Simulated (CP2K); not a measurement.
# HBr (hydrogen bromide), step by step

We compute energy and forces (PBE/def2-TZVP), then energy and gradient (PBE/def2-TZVP), then energy and forces (PBE/def2-TZVP) of HBr (hydrogen bromide). 

Program for the calculation: CP2K 2026.2.

3 further runs of the same task are left out: 3 set aside as unsound or not needed.

## Step 1: The structure to begin with

HBr: 2 atoms, total charge 0, spin state singlet. SMILES: `Br`. The shape is that of a GFN2-xTB optimisation.

Bond lengths: Br1–H2 1.401 Å.

## Step 2: Energy and forces at PBE/def2-TZVP (lebedev grid 110, radial grid 75) (run 4)

Input file gas.inp:

```
&GLOBAL
 PROJECT gas
 RUN_TYPE ENERGY_FORCE
 PRINT_LEVEL MEDIUM
&END GLOBAL
&FORCE_EVAL
 METHOD Quickstep
 &DFT
  BASIS_SET_FILE_NAME ./def2_tzvp.basis
  POTENTIAL_FILE_NAME POTENTIAL
  &QS
   METHOD GAPW
   EPS_DEFAULT 1.0E-10
  &END QS
  &MGRID
   CUTOFF 280
   REL_CUTOFF 50
   NGRIDS 4
  &END MGRID
  &POISSON
   PERIODIC NONE
   POISSON_SOLVER MULTIPOLE
  &END POISSON
  &SCF
   SCF_GUESS ATOMIC
   EPS_SCF 1.0E-06
   MAX_SCF 100
   ADDED_MOS 10
   &DIAGONALIZATION
    ALGORITHM STANDARD
   &END DIAGONALIZATION
   &MIXING
    METHOD BROYDEN_MIXING
    ALPHA 0.4
    NBUFFER 4
   &END MIXING
  &END SCF
  &XC
   &XC_FUNCTIONAL PBE
   &END XC_FUNCTIONAL
  &END XC
  &PRINT
   &MOMENTS
    PERIODIC F
    REFERENCE COM
    MAX_MOMENT 1
   &END MOMENTS
   &MO ON
    ENERGIES T
    OCCUPATION_NUMBERS T
    NDIGITS 6
    &EACH
     QS_SCF 0
    &END EACH
    ADD_LAST NUMERIC
   &END MO
   &HIRSHFELD OFF
   &END HIRSHFELD
  &END PRINT
 &END DFT
 &SUBSYS
  &CELL
   ABC 8.2 7.4 7.6
   PERIODIC NONE
  &END CELL
  &COORD
   Br    -0.594900     0.214950    -0.300840
   H      0.594900    -0.214950     0.300840
  &END COORD
  &TOPOLOGY
   &CENTER_COORDINATES
   &END CENTER_COORDINATES
  &END TOPOLOGY
  &KIND Br
   BASIS_SET def2-TZVP
   POTENTIAL ALL
   LEBEDEV_GRID 110
   RADIAL_GRID 75
  &END KIND
  &KIND H
   BASIS_SET def2-TZVP
   POTENTIAL ALL
   LEBEDEV_GRID 110
   RADIAL_GRID 75
  &END KIND
 &END SUBSYS
 &PRINT
  &FORCES ON
  &END FORCES
 &END PRINT
&END FORCE_EVAL
```

Started as:

```console
$ OMP_NUM_THREADS=2 cp2k.psmp -i gas.inp -o gas.out
```

Output, cut to the lines that bear on the results:

```text
CP2K| version string:                                       CP2K version 2026.2
[...]
 GLOBAL| Method name                                                        CP2K
[...]
 GLOBAL| Run type                                                   ENERGY_FORCE
[...]
 DFT| Spin restricted Kohn-Sham (RKS) calculation                            RKS
 DFT| Multiplicity                                                             1
[...]
 DFT| Charge                                                                   0
[...]
 FUNCTIONAL| PBE:
 QS| Method:                                                                GAPW
[...]
 QS| Density cutoff [a.u.]:                                                140.0
[...]
 QS| Relative density cutoff [a.u.]:                                        25.0
[...]
                             - Atoms:                                          2
[...]
                             - Spherical basis functions:                     54
[...]
 Number of electrons:                                                         36
[...]
     1 NoMix/Diag. 0.40E+00    0.4     0.24801853     -2574.4318629173 -2.57E+03
[...]
    34 Broy./Diag. 0.40E+00    0.4     0.00000051     -2574.3677489870  7.77E-06
  *** SCF run converged in    34 steps ***
[...]
  Overlap energy of the core charge distribution:               0.00001168635419
  Self energy of the core charge distribution:               -692.54271380487091
  Core Hamiltonian energy:                                  -2074.47309369726008
  Hartree energy:                                             123.82505769867630
  Exchange-correlation energy:                                -15.15306339440660
[...]
                     Mulliken Population Analysis
 #  Atom  Element  Kind  Atomic population                           Net charge
       1     Br       1         35.203210                             -0.203210
       2     H        2          0.796790                              0.203210
 # Total charge                             36.000000                 -0.000000
[...]
  Dipole moment [Debye]
    X=  0.7837427E+00 Y= -0.2848008E+00 Z=  0.3977424E+00  Total=      0.9238849
  Decoupling Energy:                                               0.0000003487
 ENERGY| Total FORCE_EVAL ( QS ) energy [hartree]          -2574.367745938438475
 FORCES| Atomic forces [hartree/bohr]
 FORCES|   Atom     x               y               z               |f|
 FORCES|      1 -1.35422744E-02  4.50581600E-03 -7.18698562E-03   1.59796226E-02
 FORCES|      2  1.35697926E-02 -4.98744512E-03  6.96018791E-03   1.60455008E-02
 FORCES| Sum     2.75181702E-05 -4.81629118E-04 -2.26797707E-04
 FORCES| Total atomic force                                       5.33067591E-04
[...]
```

It took 13 s on 2 threads of Arm Neoverse V1, shared host; peak memory 0.5 GiB.

## Step 3: Energy and forces at PBE/def2-TZVP (lebedev grid 302, radial grid 100) (run 5)

Input file gas.inp:

```
&FORCE_EVAL
   METHOD Quickstep
   &DFT
      BASIS_SET_FILE_NAME ./def2_tzvp.basis
      POTENTIAL_FILE_NAME POTENTIAL
      ! Quickstep
      &QS
         METHOD GAPW
         EPS_DEFAULT 1.0E-10
      &END QS
      &MGRID
         CUTOFF 280
         REL_CUTOFF 50
         NGRIDS 4
      &END MGRID
      ! no periodic images
      &POISSON
         PERIODIC NONE
         POISSON_SOLVER MULTIPOLE
      &END POISSON
      &SCF
         SCF_GUESS ATOMIC
         EPS_SCF 1.0E-06
         MAX_SCF 100
         ADDED_MOS 10
         &DIAGONALIZATION
            ALGORITHM STANDARD
         &END DIAGONALIZATION
         &MIXING
            METHOD BROYDEN_MIXING
            ALPHA 0.4
            NBUFFER 4
         &END MIXING
      &END SCF
      &XC
         &XC_FUNCTIONAL PBE
         &END XC_FUNCTIONAL
      &END XC
      ! extra output
      &PRINT
         &MOMENTS
            PERIODIC F
            REFERENCE COM
            MAX_MOMENT 1
         &END MOMENTS
         &MO ON
            ENERGIES T
            OCCUPATION_NUMBERS T
            NDIGITS 6
            &EACH
               QS_SCF 0
            &END EACH
            ADD_LAST NUMERIC
         &END MO
         &HIRSHFELD OFF
         &END HIRSHFELD
      &END PRINT
   &END DFT
   ! structure
   &SUBSYS
      &CELL
         ABC 8.2 7.4 7.6
         PERIODIC NONE
      &END CELL
      &COORD
         Br    -0.594900     0.214950    -0.300840
         H      0.594900    -0.214950     0.300840
      &END COORD
      &TOPOLOGY
         &CENTER_COORDINATES
         &END CENTER_COORDINATES
      &END TOPOLOGY
      &KIND Br
         BASIS_SET def2-TZVP
         POTENTIAL ALL
         LEBEDEV_GRID 302
         RADIAL_GRID 100
      &END KIND
      &KIND H
         BASIS_SET def2-TZVP
         POTENTIAL ALL
         LEBEDEV_GRID 302
         RADIAL_GRID 100
      &END KIND
   &END SUBSYS
   &PRINT
      &FORCES ON
      &END FORCES
   &END PRINT
&END FORCE_EVAL
&GLOBAL
   PROJECT gas
   RUN_TYPE ENERGY_FORCE
   PRINT_LEVEL MEDIUM
&END GLOBAL
```

Started as:

```console
$ OMP_NUM_THREADS=2 cp2k.psmp gas.inp > gas.out
```

Output, cut to the lines that bear on the results:

```text
CP2K| version string:                                       CP2K version 2026.2
[...]
 GLOBAL| Method name                                                        CP2K
[...]
 GLOBAL| Run type                                                   ENERGY_FORCE
[...]
 DFT| Spin restricted Kohn-Sham (RKS) calculation                            RKS
 DFT| Multiplicity                                                             1
[...]
 DFT| Charge                                                                   0
[...]
 FUNCTIONAL| PBE:
 QS| Method:                                                                GAPW
[...]
 QS| Density cutoff [a.u.]:                                                140.0
[...]
 QS| Relative density cutoff [a.u.]:                                        25.0
[...]
                             - Atoms:                                          2
[...]
                             - Spherical basis functions:                     54
[...]
 Number of electrons:                                                         36
[...]
     1 NoMix/Diag. 0.40E+00    0.7     0.24801851     -2574.4318714022 -2.57E+03
[...]
    34 Broy./Diag. 0.40E+00    0.6     0.00000051     -2574.3677574283  7.88E-06
  *** SCF run converged in    34 steps ***
[...]
  Overlap energy of the core charge distribution:               0.00001168635419
  Self energy of the core charge distribution:               -692.54271380487091
  Core Hamiltonian energy:                                  -2074.47308018006652
  Hartree energy:                                             123.82507846743364
  Exchange-correlation energy:                                -15.15306488678522
[...]
  Dipole moment [Debye]
    X=  0.7837424E+00 Y= -0.2848007E+00 Z=  0.3977422E+00  Total=      0.9238844
  Decoupling Energy:                                               0.0000003487
 ENERGY| Total FORCE_EVAL ( QS ) energy [hartree]          -2574.367754407098801
 FORCES| Atomic forces [hartree/bohr]
 FORCES|   Atom     x               y               z               |f|
 FORCES|      1 -1.35422929E-02  4.50582248E-03 -7.18699499E-03   1.59796442E-02
 FORCES|      2  1.35698111E-02 -4.98745179E-03  6.96019725E-03   1.60455225E-02
 FORCES| Sum     2.75181716E-05 -4.81629315E-04 -2.26797739E-04
 FORCES| Total atomic force                                       5.33067783E-04
[...]
```

Wall time 24 s (2 threads of Arm Neoverse V1, shared host); peak memory 0.5 GiB.

## Step 4: Energy and forces at PBE/def2-TZVP (lebedev grid 590, radial grid 150) (run 6)

Changes to gas.inp since step 3:

```diff
@@ -1,3 +1,9 @@
+&GLOBAL
+   PROJECT gas
+   RUN_TYPE ENERGY_FORCE
+   PRINT_LEVEL MEDIUM
+&END GLOBAL
+
 &FORCE_EVAL
-   METHOD Quickstep
+   METHOD QUICKSTEP
    &DFT
@@ -5,3 +11,2 @@
       POTENTIAL_FILE_NAME POTENTIAL
-      ! Quickstep
       &QS
@@ -15,3 +20,2 @@
       &END MGRID
-      ! no periodic images
       &POISSON
@@ -38,3 +42,2 @@
       &END XC
-      ! extra output
       &PRINT
@@ -58,3 +61,2 @@
    &END DFT
-   ! structure
    &SUBSYS
@@ -75,4 +77,4 @@
          POTENTIAL ALL
-         LEBEDEV_GRID 302
-         RADIAL_GRID 100
+         LEBEDEV_GRID 590
+         RADIAL_GRID 150
       &END KIND
@@ -81,4 +83,4 @@
          POTENTIAL ALL
-         LEBEDEV_GRID 302
-         RADIAL_GRID 100
+         LEBEDEV_GRID 590
+         RADIAL_GRID 150
       &END KIND
@@ -90,6 +92 @@
 &END FORCE_EVAL
-&GLOBAL
-   PROJECT gas
-   RUN_TYPE ENERGY_FORCE
-   PRINT_LEVEL MEDIUM
-&END GLOBAL
```

Started as:

```console
$ OMP_NUM_THREADS=2 cp2k.psmp -i gas.inp -o gas.out
```

Output, cut to the lines that bear on the results:

```text
CP2K| version string:                                       CP2K version 2026.2
[...]
 GLOBAL| Method name                                                        CP2K
[...]
 GLOBAL| Run type                                                   ENERGY_FORCE
[...]
 DFT| Spin restricted Kohn-Sham (RKS) calculation                            RKS
 DFT| Multiplicity                                                             1
[...]
 DFT| Charge                                                                   0
[...]
 FUNCTIONAL| PBE:
 QS| Method:                                                                GAPW
[...]
 QS| Density cutoff [a.u.]:                                                140.0
[...]
 QS| Relative density cutoff [a.u.]:                                        25.0
[...]
                             - Atoms:                                          2
[...]
                             - Spherical basis functions:                     54
[...]
 Number of electrons:                                                         36
[...]
     1 NoMix/Diag. 0.40E+00    1.7     0.24801851     -2574.4318713122 -2.57E+03
[...]
    34 Broy./Diag. 0.40E+00    1.7     0.00000051     -2574.3677573415  7.88E-06
  *** SCF run converged in    34 steps ***
[...]
  Overlap energy of the core charge distribution:               0.00001168635419
  Self energy of the core charge distribution:               -692.54271380487091
  Core Hamiltonian energy:                                  -2074.47308086053772
  Hartree energy:                                             123.82507749516657
  Exchange-correlation energy:                                -15.15306493488420
[...]
  Dipole moment [Debye]
    X=  0.7837424E+00 Y= -0.2848007E+00 Z=  0.3977422E+00  Total=      0.9238844
  Decoupling Energy:                                               0.0000003487
 ENERGY| Total FORCE_EVAL ( QS ) energy [hartree]          -2574.367754319576306
 FORCES| Atomic forces [hartree/bohr]
 FORCES|   Atom     x               y               z               |f|
 FORCES|      1 -1.35422914E-02  4.50582195E-03 -7.18699423E-03   1.59796425E-02
 FORCES|      2  1.35698096E-02 -4.98745125E-03  6.96019649E-03   1.60455208E-02
 FORCES| Sum     2.75181715E-05 -4.81629305E-04 -2.26797737E-04
 FORCES| Total atomic force                                       5.33067773E-04
[...]
```

It took 71 s on 2 threads of Arm Neoverse V1, shared host; peak memory 0.51 GiB.

## Step 5: Summary of results

```
                                      quantity           value
            run 4, PBE/def2-TZVP: total energy  -2574.36775 Eh
           run 4, PBE/def2-TZVP: dipole moment          0.92 D
             run 4, PBE/def2-TZVP: HOMO energy        -7.36 eV
             run 4, PBE/def2-TZVP: LUMO energy        -0.92 eV
           run 4, PBE/def2-TZVP: HOMO–LUMO gap         6.44 eV
run 4, PBE/def2-TZVP: largest force on an atom      0.825 eV/Å
```

The largest force (run 4, PBE/def2-TZVP) is 0.83 eV/Å: the shape isn't a stationary point for this species at this level. The largest force (run 6, PBE/def2-TZVP) is 0.83 eV/Å: the shape isn't a stationary point for this species at this level. The largest force (run 5, PBE/def2-TZVP) is 0.83 eV/Å: the shape isn't a stationary point for this species at this level.
